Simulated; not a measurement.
# Li2PdO3: a trial structure relaxed, part 3 of 3

Aim: relax Li2PdO3 from this start, MAX phase (312) type (P6_3/mmc, No. 194), and see where it ends.

DFT PBE, scalar-relativistic, plane waves, PAW. Earlier steps stand in the parts before.

## 4. Relaxing cell and atoms

Input file input.yaml:

```yaml
crystal:
  lattice:
    - [3.010398433, 0.0, 0.0]
    - [-1.5051992165, 2.6070815185, 0.0]
    - [0.0, 0.0, 15.465356842]
  atoms:
    - { symbol: Li, position: [0.3333333333, 0.6666666667, 0.9369848655] }
    - { symbol: Li, position: [0.6666666667, 0.3333333333, 0.4369848655] }
    - { symbol: Li, position: [0.6666666667, 0.3333333333, 0.0630151345] }
    - { symbol: Li, position: [0.3333333333, 0.6666666667, 0.5630151345] }
    - { symbol: Pd, position: [0.0, 0.0, 0.25], spin: 0.82 }
    - { symbol: Pd, position: [0.0, 0.0, 0.75], spin: 0.82 }
    - { symbol: O, position: [0.0, 0.0, 0.5], spin: 0.5 }
    - { symbol: O, position: [0.0, 0.0, 0.0], spin: 0.5 }
    - { symbol: O, position: [0.3333333333, 0.6666666667, 0.3326289249], spin: 0.5 }
    - { symbol: O, position: [0.6666666667, 0.3333333333, 0.8326289249], spin: 0.5 }
    - { symbol: O, position: [0.6666666667, 0.3333333333, 0.6673710751], spin: 0.5 }
    - { symbol: O, position: [0.3333333333, 0.6666666667, 0.1673710751], spin: 0.5 }
basis:
  ecutwfc: 420
kpoints:
  mp_grid: { grid: [12, 12, 4] }
hamiltonian:
  xc: pbe
scf:
  occupations: { method: gaussian, width: 0.1 }
output:
  forces: true
  stress: true
  eigenvalues: true
  populations: true
magnetization:
  spin_polarized: true
relax:
  adjacent_minimum: "off"
  f_tol: 0.01
  max_steps: 80
  cell: { stress_tol: 0.05 }
```

The run is started by

```
dft run input.yaml --threads 1 --pin off --max-ram 2560MiB --backend cpu --events-out ev --progress --plain --runs-dir out
```

Log:

```text
Warning: RAYON_NUM_THREADS=1 ignored (pool sized by the plan → 1); use --threads N
[... 10 set-up lines as earlier in the session ...]
Crystal: 12 atoms, lattice volume = 121.378 Å³
Basis set: ecut = 420 eV, 2283 PW (Γ), exchange–correlation on 48×48×216 points (8 copies of the dense FFT grid, shifted against one another)
Bands: 57, of which v1, the nominal top of the filled ones, is band 42 counted from 1 (41 counted from 0)
[... 1 set-up line as earlier in the session ...]
Space group: P63/mmc (ITA 194), of the structure as read, at distance tolerance 5.0e-5 Å
Magnetic group: BNS 194.263 (UNI 1493), of the structure as read, at distance tolerance 5.0e-5 Å
k-points: 57 of 576
[... 7 set-up lines as earlier in the session ...]
Initial density: superposition of atomic densities (chi_scale 0.1, normalization cell, long waves kept (reshape's long-wave potential 0.21 eV rms))
Starting moments: Σ|m| = 4.64 μB on 8 of 12 sites
[... 2 set-up lines as earlier in the session ...]
SCF iter   1: F=—  HF=-18176.750515 eV  |F-HF|=—  |Δ(HF+E_count)|=         —  Δρ=9.72e-2 (↑4.58e-2 ↓9.72e-2)  dr2=7.17e1  dr2_m=9.99e-1  M=3.951 μB ∫|m|=4.056 μB  β_m=0.30  ethr=3.10e-3  ⟨swp⟩=5.6  Hψ=24396  notcnv=0  defer=218
preconditioner: auto → Kerker (q_TF=auto, 2.566 Å⁻¹)  [metal: Δε(μ)=0.000 eV  Ē_g=12.925 eV  σ=0.100 eV  W_gap=0.00  n_scr=42 (ndim 8)  ℏωp=26.1 eV  f_vac=0.000  D(μ)=15.65/eV (n_scr^D=220)]
spin=Collinear: Kerker preconditioning applied to the charge; magnetization (m = ρ↑ − ρ↓) channel mixes plain (no charge-response kernel on spin).
SCF iter   2: F=—  HF=-18171.306847 eV  |F-HF|=—  |Δ(HF+E_count)|=    5.44e0  Δρ=4.88e-2 (↑3.08e-2 ↓4.88e-2)  dr2=3.29e1  dr2_m=2.59e-1  M=3.936 μB ∫|m|=4.014 μB  β_m=0.30  ethr=3.10e-3  ⟨swp⟩=2.6  Hψ=11908  notcnv=0  defer=818
SCF iter   3: F=—  HF=-18167.968320 eV  |F-HF|=—  |Δ(HF+E_count)|=    3.34e0  Δρ=2.91e-2 (↑2.25e-2 ↓2.91e-2)  dr2=1.96e1  dr2_m=1.37e-1  M=4.035 μB ∫|m|=4.098 μB  β_m=0.30  ethr=3.10e-3  ⟨swp⟩=2.4  Hψ=10034  notcnv=0  defer=840
SCF iter   4: F=—  HF=-18165.457182 eV  |F-HF|=—  |Δ(HF+E_count)|=    2.51e0  Δρ=8.98e-2 (↑6.29e-2 ↓8.98e-2)  dr2=4.33e1  dr2_m=4.88e-1  M=3.298 μB ∫|m|=3.353 μB  β_m=0.30  ethr=3.10e-3  ⟨swp⟩=3.1  Hψ=10856  notcnv=0  defer=893
SCF iter   5: F=—  HF=-18170.619179 eV  |F-HF|=—  |Δ(HF+E_count)|=    5.16e0  Δρ=5.24e-2 (↑3.13e-2 ↓5.24e-2)  dr2=3.18e1  dr2_m=2.01e-1  M=3.922 μB ∫|m|=3.983 μB  β_m=0.30  ethr=3.10e-3  ⟨swp⟩=2.6  Hψ=12148  notcnv=0  defer=768
SCF iter   6: F=—  HF=-18167.310259 eV  |F-HF|=—  |Δ(HF+E_count)|=    3.31e0  Δρ=4.52e-2 (↑2.80e-2 ↓4.52e-2)  dr2=2.16e1  dr2_m=1.11e-1  M=4.076 μB ∫|m|=4.126 μB  β_m=0.30  ethr=3.10e-3  ⟨swp⟩=2.3  Hψ=8354  notcnv=0  defer=853
SCF iter   7: F=—  HF=-18165.799924 eV  |F-HF|=—  |Δ(HF+E_count)|=    1.51e0  Δρ=3.83e-2 (↑2.66e-2 ↓3.83e-2)  dr2=1.67e1  dr2_m=5.55e-2  M=4.098 μB ∫|m|=4.138 μB  β_m=0.30  ethr=3.10e-3  ⟨swp⟩=1.7  Hψ=7701  notcnv=0  defer=847
SCF iter   8: F=—  HF=-18164.123111 eV  |F-HF|=—  |Δ(HF+E_count)|=    1.68e0  Δρ=2.93e-2 (↑2.31e-2 ↓2.93e-2)  dr2=1.10e1  dr2_m=2.47e-2  M=4.100 μB ∫|m|=4.131 μB  β_m=0.30  ethr=3.10e-3  ⟨swp⟩=2.2  Hψ=7273  notcnv=0  defer=846
SCF iter   9: F=—  HF=-18163.309769 eV  |F-HF|=—  |Δ(HF+E_count)|=   8.13e-1  Δρ=1.05e-2 (↑1.05e-2 ↓5.83e-3)  dr2=4.47e-1  dr2_m=4.46e-2  M=3.973 μB ∫|m|=4.003 μB  β_m=0.30  ethr=3.10e-3  ⟨swp⟩=1.6  Hψ=7648  notcnv=0  defer=879
SCF iter  10: F=—  HF=-18163.332382 eV  |F-HF|=—  |Δ(HF+E_count)|=   2.26e-2  Δρ=1.17e-2 (↑1.17e-2 ↓5.39e-3)  dr2=7.29e-1  dr2_m=3.14e-2  M=4.056 μB ∫|m|=4.086 μB  β_m=0.30  ethr=5.33e-4  ⟨swp⟩=1.6  Hψ=7463  notcnv=0  defer=796
SCF iter  11: F=—  HF=-18164.391693 eV  |F-HF|=—  |Δ(HF+E_count)|=    1.06e0  Δρ=7.68e-2 (↑4.27e-2 ↓7.68e-2)  dr2=5.45e1  dr2_m=5.54e-1  M=3.366 μB ∫|m|=3.463 μB  β_m=0.30  ethr=5.33e-4  ⟨swp⟩=2.9  Hψ=8606  notcnv=0  defer=796
SCF iter  12: F=—  HF=-18164.014450 eV  |F-HF|=—  |Δ(HF+E_count)|=   3.77e-1  Δρ=3.32e-2 (↑1.86e-2 ↓3.32e-2)  dr2=9.92e0  dr2_m=8.50e-2  M=3.918 μB ∫|m|=3.972 μB  β_m=0.30  ethr=5.33e-4  ⟨swp⟩=3.4  Hψ=11052  notcnv=0  defer=811
SCF iter  13: F=—  HF=-18163.409650 eV  |F-HF|=—  |Δ(HF+E_count)|=   6.05e-1  Δρ=2.12e-2 (↑8.09e-3 ↓2.12e-2)  dr2=3.09e0  dr2_m=6.85e-2  M=3.692 μB ∫|m|=3.738 μB  β_m=0.30  ethr=5.33e-4  ⟨swp⟩=2.2  Hψ=8165  notcnv=0  defer=875
Mixer restart at iter 13: flushing history
spin-set hold released at iteration 13 (site moments contracting): the magnetisation degrees of freedom join the quasi-Newton model from the next iteration; the mixer history was flushed
SCF iter  14: F=—  HF=-18163.516047 eV  |F-HF|=—  |Δ(HF+E_count)|=   1.06e-1  Δρ=2.40e-2 (↑1.99e-2 ↓2.40e-2)  dr2=4.89e0  dr2_m=2.66e-2  M=4.051 μB ∫|m|=4.086 μB  β_m=0.16  ethr=5.33e-4  ⟨swp⟩=2.4  Hψ=9125  notcnv=0  defer=745
SCF iter  15: F=—  HF=-18163.367411 eV  |F-HF|=—  |Δ(HF+E_count)|=   1.49e-1  Δρ=1.18e-2 (↑1.18e-2 ↓5.77e-3)  dr2=5.34e-1  dr2_m=2.53e-2  M=4.067 μB ∫|m|=4.100 μB  β_m=0.11  ethr=5.33e-4  ⟨swp⟩=1.7  Hψ=6281  notcnv=0  defer=729
SCF iter  16: F=—  HF=-18163.360978 eV  |F-HF|=—  |Δ(HF+E_count)|=   6.43e-3  Δρ=7.04e-3 (↑7.04e-3 ↓4.35e-3)  dr2=1.35e-2  dr2_m=3.36e-2  M=4.103 μB ∫|m|=4.140 μB  β_m=0.54  ethr=5.33e-4  ⟨swp⟩=1.0  Hψ=7240  notcnv=0  defer=711
SCF iter  17: F=—  HF=-18163.373187 eV  |F-HF|=—  |Δ(HF+E_count)|=   1.22e-2  Δρ=8.63e-3 (↑4.75e-3 ↓8.63e-3)  dr2=1.32e-1  dr2_m=4.75e-2  M=4.183 μB ∫|m|=4.223 μB  β_m=0.31  ethr=1.61e-5  ⟨swp⟩=2.0  Hψ=8789  notcnv=0  defer=711
SCF iter  18: F=—  HF=-18163.393760 eV  |F-HF|=—  |Δ(HF+E_count)|=   2.06e-2  Δρ=6.79e-3 (↑6.79e-3 ↓4.29e-3)  dr2=1.02e-2  dr2_m=3.27e-2  M=4.407 μB ∫|m|=4.451 μB  β_m=0.14  ethr=1.61e-5  ⟨swp⟩=1.9  Hψ=7830  notcnv=0  defer=712
SCF iter  19: F=—  HF=-18163.411915 eV  |F-HF|=—  |Δ(HF+E_count)|=   1.82e-2  Δρ=5.12e-3 (↑5.12e-3 ↓3.76e-3)  dr2=1.04e-1  dr2_m=6.06e-3  M=4.432 μB ∫|m|=4.486 μB  β_m=0.26  ethr=1.22e-5  ⟨swp⟩=1.9  Hψ=8690  notcnv=0  defer=712  recentre
SCF iter  20: F=—  HF=-18163.415257 eV  |F-HF|=—  |Δ(HF+E_count)|=   3.34e-3  Δρ=3.12e-3 (↑2.35e-3 ↓3.12e-3)  dr2=3.56e-2  dr2_m=6.45e-3  M=4.537 μB ∫|m|=4.594 μB  β_m=0.40  ethr=1.22e-5  ⟨swp⟩=1.7  Hψ=7242  notcnv=0  defer=712
SCF iter  21: F=—  HF=-18163.406689 eV  |F-HF|=—  |Δ(HF+E_count)|=   8.57e-3  Δρ=5.84e-3 (↑5.84e-3 ↓3.30e-3)  dr2=2.97e-1  dr2_m=4.55e-3  M=4.642 μB ∫|m|=4.719 μB  β_m=0.44  ethr=1.22e-5  ⟨swp⟩=2.0  Hψ=9328  notcnv=0  defer=726  recentre
SCF iter  22: F=—  HF=-18163.411170 eV  |F-HF|=—  |Δ(HF+E_count)|=   4.48e-3  Δρ=2.52e-3 (↑2.52e-3 ↓8.75e-4)  dr2=3.98e-2  dr2_m=1.75e-3  M=4.570 μB ∫|m|=4.640 μB  β_m=0.45  ethr=1.22e-5  ⟨swp⟩=1.9  Hψ=8131  notcnv=0  defer=743
SCF iter  23: F=—  HF=-18163.411913 eV  |F-HF|=—  |Δ(HF+E_count)|=   7.43e-4  Δρ=1.96e-3 (↑1.96e-3 ↓1.22e-3)  dr2=1.94e-3  dr2_m=2.44e-3  M=4.516 μB ∫|m|=4.576 μB  β_m=0.72  ethr=1.22e-5  ⟨swp⟩=2.0  Hψ=8721  notcnv=0  defer=744
SCF iter  24: F=—  HF=-18163.413255 eV  |F-HF|=—  |Δ(HF+E_count)|=   1.34e-3  Δρ=5.52e-4 (↑5.52e-4 ↓2.43e-4)  dr2=2.18e-3  dr2_m=5.89e-5  M=4.577 μB ∫|m|=4.645 μB  β_m=0.82  ethr=2.30e-6  ⟨swp⟩=2.0  Hψ=8701  notcnv=0  defer=744
SCF iter  25: F=—  HF=-18163.413330 eV  |F-HF|=—  |Δ(HF+E_count)|=   7.47e-5  Δρ=2.76e-4 (↑2.76e-4 ↓1.78e-4)  dr2=4.44e-4  dr2_m=2.82e-5  M=4.581 μB ∫|m|=4.648 μB  β_m=0.83  ethr=2.30e-6  ⟨swp⟩=1.0  Hψ=6172  notcnv=0  defer=744
SCF iter  26: F=—  HF=-18163.413373 eV  |F-HF|=—  |Δ(HF+E_count)|=   4.31e-5  Δρ=2.11e-4 (↑1.77e-4 ↓2.11e-4)  dr2=1.65e-4  dr2_m=1.51e-5  M=4.580 μB ∫|m|=4.648 μB  β_m=0.61  ethr=5.29e-7  ⟨swp⟩=2.0  Hψ=6940  notcnv=0  defer=744
SCF iter  27: F=—  HF=-18163.413363 eV  |F-HF|=—  |Δ(HF+E_count)|=   1.03e-5  Δρ=1.35e-4 (↑9.85e-5 ↓1.35e-4)  dr2=1.39e-4  dr2_m=5.19e-6  M=4.581 μB ∫|m|=4.649 μB  β_m=0.64  ethr=1.96e-7  ⟨swp⟩=1.0  Hψ=5718  notcnv=0  defer=744
SCF iter  28: F=—  HF=-18163.413362 eV  |F-HF|=—  |Δ(HF+E_count)|=   1.03e-6  Δρ=7.63e-5 (↑2.66e-5 ↓7.63e-5)  dr2=3.51e-5  dr2_m=1.42e-6  M=4.585 μB ∫|m|=4.652 μB  β_m=0.56  ethr=1.65e-7  ⟨swp⟩=1.0  Hψ=5688  notcnv=0  defer=744
SCF iter  29: F=—  HF=-18163.413356 eV  |F-HF|=—  |Δ(HF+E_count)|=   5.83e-6  Δρ=1.36e-5 (↑5.78e-6 ↓1.36e-5)  dr2=1.02e-6  dr2_m=5.87e-8  M=4.587 μB ∫|m|=4.654 μB  β_m=0.68  ethr=4.18e-8  ⟨swp⟩=1.0  Hψ=5701  notcnv=0  defer=744
SCF iter  30: F=—  HF=-18163.413356 eV  |F-HF|=—  |Δ(HF+E_count)|=   5.79e-8  Δρ=1.33e-5 (↑1.74e-6 ↓1.33e-5)  dr2=7.28e-7  dr2_m=4.74e-8  M=4.587 μB ∫|m|=4.655 μB  β_m=0.55  ethr=1.22e-9  ⟨swp⟩=1.2  Hψ=5779  notcnv=0  defer=744
iter 31 did not close the SCF: its close was put off until two iterations running show no level that it waits for move by more than its bar (scf_convergence_deferred on its scf_iter line)
SCF iter  31: F=-18163.413356 eV  HF=-18163.413356 eV  |F-HF|=4.00e-8  |Δ(HF+E_count)|=   9.50e-9  Δρ=2.89e-6 (↑1.85e-6 ↓2.89e-6)  dr2=4.76e-8  dr2_m=2.67e-9  M=4.587 μB ∫|m|=4.655 μB  β_m=0.57  ethr=1.19e-10  ⟨swp⟩=12.0  Hψ=30858  notcnv=0
iter 32 did not close the SCF: its close was put off until two iterations running show no level that it waits for move by more than its bar (scf_convergence_deferred on its scf_iter line)
SCF iter  32: F=-18163.413356 eV  HF=-18163.413356 eV  |F-HF|=3.35e-10  |Δ(HF+E_count)|=   1.91e-9  Δρ=4.82e-7 (↑3.86e-7 ↓4.82e-7)  dr2=6.10e-10  dr2_m=8.79e-11  M=4.587 μB ∫|m|=4.655 μB  β_m=0.78  ethr=5.67e-11  ⟨swp⟩=1.5  Hψ=13203  notcnv=0
SCF iter  33: F=-18163.413356 eV  HF=-18163.413356 eV  |F-HF|=8.73e-11  |Δ(HF+E_count)|=  4.15e-10  Δρ=2.13e-7 (↑1.43e-7 ↓2.13e-7)  dr2=2.18e-10  dr2_m=1.21e-11  M=4.587 μB ∫|m|=4.655 μB  ethr=1.00e-12  ⟨swp⟩=1.0  Hψ=15260  notcnv=0
SCF 1 converged in 33 iterations: F = -18163.413356 eV  dr2 = 2.18e-10
relax step   1: F+E_penalty+E_count = -18163.41335614 eV  Δ(F+E_penalty+E_count) = +0.000e0 eV  max|allowed force component| = 2.682e-2 eV/Å  Δτ_max = 0.0000 Å  P = +0.151 GPa  Ω = 121.378 Å³  (33 SCF iters, dr2 threshold 1.00e-7 eV, accepted)
[... 17 lines left out ...]
relax step   2: F+E_penalty+E_count = -18163.41344835 eV  Δ(F+E_penalty+E_count) = -9.221e-5 eV  max|allowed force component| = 1.926e-2 eV/Å  Δτ_max = 0.0018 Å  P = +0.082 GPa  Ω = 121.441 Å³  energy of the carried Pulay correction = -2.381e-4 eV  (8 SCF iters, dr2 threshold 1.37e-7 eV, accepted)
[... 17 lines left out ...]
relax step   3: F+E_penalty+E_count = -18163.41360549 eV  Δ(F+E_penalty+E_count) = -1.571e-4 eV  max|allowed force component| = 9.975e-3 eV/Å  Δτ_max = 0.0032 Å  P = +0.029 GPa  Ω = 121.452 Å³  energy of the carried Pulay correction = -2.787e-4 eV  (11 SCF iters, dr2 threshold 2.32e-8 eV, accepted)
[... 15 lines left out ...]
relax step   4: F+E_penalty+E_count = -18163.41425912 eV  Δ(F+E_penalty+E_count) = -6.536e-4 eV  max|allowed force component| = 3.685e-3 eV/Å  Δτ_max = 0.0046 Å  P = +0.073 GPa  Ω = 121.299 Å³  energy of the carried Pulay correction = +2.920e-4 eV  (10 SCF iters, dr2 threshold 1.44e-8 eV, accepted)
[... 13 lines left out ...]
relax step   5: F+E_penalty+E_count = -18163.41377414 eV  Δ(F+E_penalty+E_count) = +4.850e-4 eV  max|allowed force component| = 1.245e-3 eV/Å  Δτ_max = 0.0007 Å  P = -0.023 GPa  Ω = 121.435 Å³  energy of the carried Pulay correction = -2.132e-4 eV  (8 SCF iters, dr2 threshold 1.77e-8 eV, accepted)
[... 12 lines left out ...]
relax step   6: F+E_penalty+E_count = -18163.41400079 eV  Δ(F+E_penalty+E_count) = -2.267e-4 eV  max|allowed force component| = 1.251e-3 eV/Å  Δτ_max = 0.0000 Å  P = -0.020 GPa  Ω = 121.435 Å³  stress off target by 2.21e-2 GPa  SCF on the basis re-selected at this cell (its energy is not comparable with the rows above)  (7 SCF iters)
basis re-selected at this cell: Δ(F+E_penalty+E_count) = -2.267e-4 eV, ΔP = +0.003 GPa vs the last step (what re-selecting the basis moved, of the pressure what is left beyond the Pulay correction that the steps carried, after the strain that the cell walked since its last selection, with what the two solves' SCF thresholds leave and, on support functions, any second-order correction that the steps lacked; it is no measure of the basis error at this ecutwfc). This SCF's stress stands 2.21e-2 GPa from its target on what of the cell is left free (relax.cell.stress_tol is 5.00e-2 GPa) and its largest allowed force component is 1.25e-3 eV/Å (relax.f_tol is 1.00e-2 eV/Å): within both
SCF converged after 7 iterations
Magnetization: 4.6081 μB (44.3040 up, 39.6960 down)
Absolute magnetization: 4.6770 μB (∫|ρ↑−ρ↓|, with the PAW one-centre terms)
Spin contamination: 0.0103 ħ² per cell (⟨S²⟩ above its minimum at these occupations)
Per-site moments (μB) at R_I (Å): [(0.002994881938859569, 0.8240892616067909), (0.0029948819388594576, 0.8240892616067917), (0.002994881938859539, 0.8240892616067914), (0.002994881938859587, 0.8240892616067911), (0.7470856009157202, 0.8903251708795695), (0.7470856009157191, 0.8903251708795689), (0.5180189110288764, 0.8240892616067911), (0.5180189110288771, 0.8240892616067909), (0.42171685175621093, 0.89032517087957), (0.421716851756211, 0.8903251708795689), (0.421716851756211, 0.8903251708795697), (0.42171685175621104, 0.8903251708795695)]
Free energy (F): -18163.414001 eV
Harris-Foulkes:  -18163.414001 eV  (|F-HF|=3.64e-11)
Internal energy: -18163.362008 eV  (E = F + TS)
E sigma→0 (E₀):  -18163.388004 eV
Entropy (-TS):   -0.051993 eV (-4.333 meV/atom)
Fermi energy:    7.139400 eV
--- Per-component energies (eV) ---
  E_band       = -1036.418893
  E_kinetic    = 2141.750971
  E_local      = -9673.258507  (includes V_loc(G=0)·N_el)
  E_nonlocal   = 594.924183
  E_hartree    = 3924.537197
  E_xc         = -816.913390
  E_vxc        = -1035.186389  (∫ρ·V_xc dr)
  E_paw        = -8526.451215  (= ΣΔE_a)
  E_vpaw       = -913.738624  (= ΣTr[D̂ρ^β])
  E_aug_tail   = 0.014494  (compensation charges beyond the density's cutoff)
  E_ewald      = -5807.965742
  E_smearing   = -0.051993  (= −TS)
  E_closure    = -0.000000  (closes the sum)
  Σ components = -18163.414001   (vs F -18163.414001, Δ=0.00e0)
--- Forces (eV/Å), atoms counted from 1 ---
  atom   1  Li     0.00000000     0.00000000     0.00059045
  atom   2  Li    -0.00000000    -0.00000000     0.00059045
  atom   3  Li    -0.00000000    -0.00000000    -0.00059045
  atom   4  Li    -0.00000000     0.00000000    -0.00059045
  atom   5  Pd    -0.00000000    -0.00000000     0.00000000
  atom   6  Pd     0.00000000     0.00000000     0.00000000
  atom   7  O      0.00000000     0.00000000     0.00000000
  atom   8  O     -0.00000000     0.00000000     0.00000000
  atom   9  O      0.00000000    -0.00000000    -0.00125062
  atom  10  O     -0.00000000     0.00000000    -0.00125062
  atom  11  O     -0.00000000     0.00000000     0.00125062
  atom  12  O      0.00000000    -0.00000000     0.00125062
  max |Σ_I F_I| component: 3.01e-17 eV/Å
--- Stress (GPa, compression-positive) ---
       -0.022063      -0.000000       0.000000
       -0.000000      -0.022063       0.000000
        0.000000       0.000000      -0.015762
  P = ⅓ Tr σ = -0.0200 GPa (-0.200 kbar)
--- Band table (eV; the first three rows and the last of 114) ---
  k-point 0 ↑: bands = ["-78.3947", "-78.3947", "-44.2386", "-44.2386", "-43.9718", "-43.9718", "-43.9718", "-43.9718", "-35.7852", "-35.7852", "-35.7295", "-35.7295", "-11.7754", "-11.7708", "-10.9152", "-10.9049", "-9.0709", "-9.0625", "0.6232", "0.6969", "2.1192", "2.1192", "2.1193", "2.1193", "2.9466", "2.9466", "2.9471", "2.9471", "3.9096", "4.3911", "4.8528", "5.0911", "5.9466", "6.2356", "6.6096", "6.6096", "6.6157", "6.6157", "6.7402", "6.7402", "6.7860", "6.7860", "6.8364", "6.8364", "6.8757", "6.8757", "10.2552", "10.4997", "14.0461", "14.5853", "15.7277", "16.1259", "18.1441", "18.1835", "20.5614", "21.4618", "22.2454"]
[... 3 lines left out ...]
--- Relaxed structure (5 steps of the walk, 5 accepted, 1 SCFs on fresh bases) ---
  F+E_penalty+E_count = -18163.41400079 eV   max|allowed force component| = 1.251e-3 eV/Å   (the final SCF, on the basis selected at the relaxed cell)
  cell:  # Å, volume = 121.4347 Å³
    - [3.012962023475634, 0.0, 0.0]
    - [-1.506481011737817, 2.609301652967665, 0.0]
    - [0.0, 0.0, 15.446313228686]
  atoms:
    - { symbol: Li, position: [0.3333333333333333, 0.6666666666666666, 0.9363963060882674] }
    - { symbol: Li, position: [0.6666666666666666, 0.3333333333333333, 0.4363963060882672] }
    - { symbol: Li, position: [0.6666666666666666, 0.3333333333333333, 0.06360369391173275] }
    - { symbol: Li, position: [0.3333333333333333, 0.6666666666666666, 0.5636036939117326] }
    - { symbol: Pd, position: [-3.512357505936242e-33, -8.81115358441139e-33, 0.25] }
    - { symbol: Pd, position: [3.896160227912003e-33, 1.010034044695547e-32, 0.7500000000000001] }
    - { symbol: O, position: [-8.022626769754346e-35, -2.5419502204161994e-34, 0.5] }
    - { symbol: O, position: [-5.576767165028634e-35, -2.3726578747578046e-34, 4.0894708977269256e-21] }
    - { symbol: O, position: [0.3333333333333333, 0.6666666666666666, 0.33271973153217405] }
    - { symbol: O, position: [0.6666666666666666, 0.3333333333333333, 0.8327197315321739] }
    - { symbol: O, position: [0.6666666666666666, 0.3333333333333333, 0.6672802684678261] }
    - { symbol: O, position: [0.3333333333333333, 0.6666666666666666, 0.16728026846782604] }
--- Löwdin populations: 12 sites ---
  site symbol       q [e]    m [muB]
     0     Li      2.2922    -0.0107
     1     Li      2.2922    -0.0107
     2     Li      2.2922    -0.0107
     3     Li      2.2922    -0.0107
     4     Pd     16.4807     0.7519
     5     Pd     16.4807     0.7519
     6      O      6.9783     0.6095
     7      O      6.9783     0.6095
     8      O      6.7973     0.4862
     9      O      6.7973     0.4862
    10      O      6.7973     0.4862
    11      O      6.7973     0.4862
  spilling = 0.008615 (of n_electrons = 84.000000)
```

Run time: 1.8 min. Hardware: 1 thread of AMD EPYC 9R45 (Zen 5), shared host; peak memory 0.87 GiB.

Step by step:

```csv
step,E - E(step 1) (eV/cell),largest force component (eV/Å),pressure (GPa),volume (Å³)
1,0.0000,0.0268,0.15,121.38
2,-0.0001,0.0193,0.08,121.44
3,-0.0002,0.0100,0.03,121.45
4,-0.0009,0.0037,0.07,121.30
5,-0.0004,0.0012,-0.02,121.43
6,-0.0006,0.0013,-0.02,121.43
```

Step 1 is the start. Step 6 repeats the geometry before it on a plane-wave basis chosen anew for that cell, so its energy need not be comparable with the rows above.

|  | before | after | change |
| --- | --- | --- | --- |
| a (Å) | 3.010 | 3.013 | +0.1 % |
| b (Å) | 3.010 | 3.013 | +0.1 % |
| c (Å) | 15.465 | 15.446 | -0.1 % |
| volume (Å³/atom) | 10.11 | 10.12 | 0.0 % |
| shortest distance (Å) | 1.993 | 1.998 | +0.3 % |
| space group (0.01 Å) | P6_3/mmc | P6_3/mmc | same |

Forces and stress were held to the start's 24 operations: a distortion of lower symmetry was not tested.

By site:

```tsv
atom	moment in the atom's sphere (μB)	Löwdin electrons
Li1	0.00	2.29
Li2	0.00	2.29
Li3	0.00	2.29
Li4	0.00	2.29
Pd5	0.75	16.48
Pd6	0.75	16.48
O7	0.52	6.98
O8	0.52	6.98
O9	0.42	6.80
O10	0.42	6.80
O11	0.42	6.80
O12	0.42	6.80
```

The Löwdin counts miss 0.72 of the 84 electrons, which the atomic orbitals do not span, so they are no charges.

## 5. Results

What follows sums up all 3 parts. Changes of volume or cell count from the first structure of part 1.

Formation energies count from the elements, computed with the same settings in runs not shown here.

```
                          quantity                                                                        value
                              cell  a = 3.013 Å, b = 3.013 Å, c = 15.446 Å, α = 90.00°, β = 90.00°, γ = 120.00°
                       space group                                                           P6_3/mmc (No. 194)
                            volume                                                                10.12 Å³/atom
                   gap on the mesh                                                                 none (metal)
formation energy from the elements                                                               -0.761 eV/atom
                    largest moment                                                                      0.75 μB
```

The space group stayed P6_3/mmc, and from the first guess the volume went from 8.89 to 10.12 Å³/atom. With -0.76 eV/atom it lies under the elements, which doesn't yet make it stable against other compounds of them.
